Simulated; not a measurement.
C₃H₇N, SMILES C=CCN, an atomisation energy

Program: an electronic-structure code, Python API.

Notebook, run cell by cell (the value of a cell's last expression is shown):

In [1]:
```python
from collections import Counter

import dft
```

In [2]:
```python
def energy_of(molecule, charge=0, unpaired=0):
    calc = molecule.calculation().basis(gaussian="def2-TZVPP").functional("PBE0", dispersion="d4")
    if charge:
        calc = calc.charge(charge)
    if unpaired:
        calc = calc.spin("collinear", total=unpaired)
    return calc.run(threads=1).report["free_energy_ev"]
```

In [3]:
```python
mol = (
    dft.Crystal.molecule()
    .atom("C", [-1.4137, 1.1228, 0.0655])
    .atom("C", [-0.8098, 0.0011, 0.1565])
    .atom("C", [0.644, -0.1197, 0.2769])
    .atom("N", [1.2804, -0.9112, -0.8049])
    .atom("H", [-2.5411, 1.1815, -0.0594])
    .atom("H", [-0.9383, 2.1341, 0.0456])
    .atom("H", [-1.3539, -0.9169, 0.1577])
    .atom("H", [0.9568, -0.579, 1.241])
    .atom("H", [1.1623, 0.8796, 0.3231])
    .atom("H", [2.2215, -0.972, -0.6894])
    .atom("H", [0.8571, -1.8773, -0.6921])
)
```

In [4]:
```python
# unpaired electrons of the ground-state atoms
unpaired = {"C": 2, "N": 3, "H": 1}
counts = Counter(site.symbol for site in mol.cartesian_sites)
atom_energy = {s: energy_of(dft.Crystal.molecule().atom(s, (0, 0, 0)), 0, unpaired[s]) for s in counts}
whole = energy_of(mol, 0, 0)
for s, e in atom_energy.items():
    print(f"{s:2s} x{counts[s]}  {e:14.5f} eV")
print(f"C3H7N: {whole:.5f} eV")
split = sum(counts[s] * e for s, e in atom_energy.items()) - whole
print(f"atomisation energy (no zero-point term): {split:.3f} eV, {split / sum(counts.values()):.3f} eV an atom")
```
```text
C  x3     -1028.73662 eV
N  x1     -1484.21287 eV
H  x7       -13.63389 eV
C3H7N: -4710.11531 eV
atomisation energy (no zero-point term): 44.255 eV, 4.023 eV an atom
```

44.255 eV from the electronic energies, without the zero-point term.

Total energies depend on the basis set; only differences at equal settings carry meaning. The geometry is a force-field or estimated start, not a minimum of this method, and the basis set is short of its limit. All parts are taken at fixed geometry, without zero-point energy. The whole script took 4.5 s on 1 thread of Arm Neoverse V2, on a shared host, peak memory 0.39 GiB.
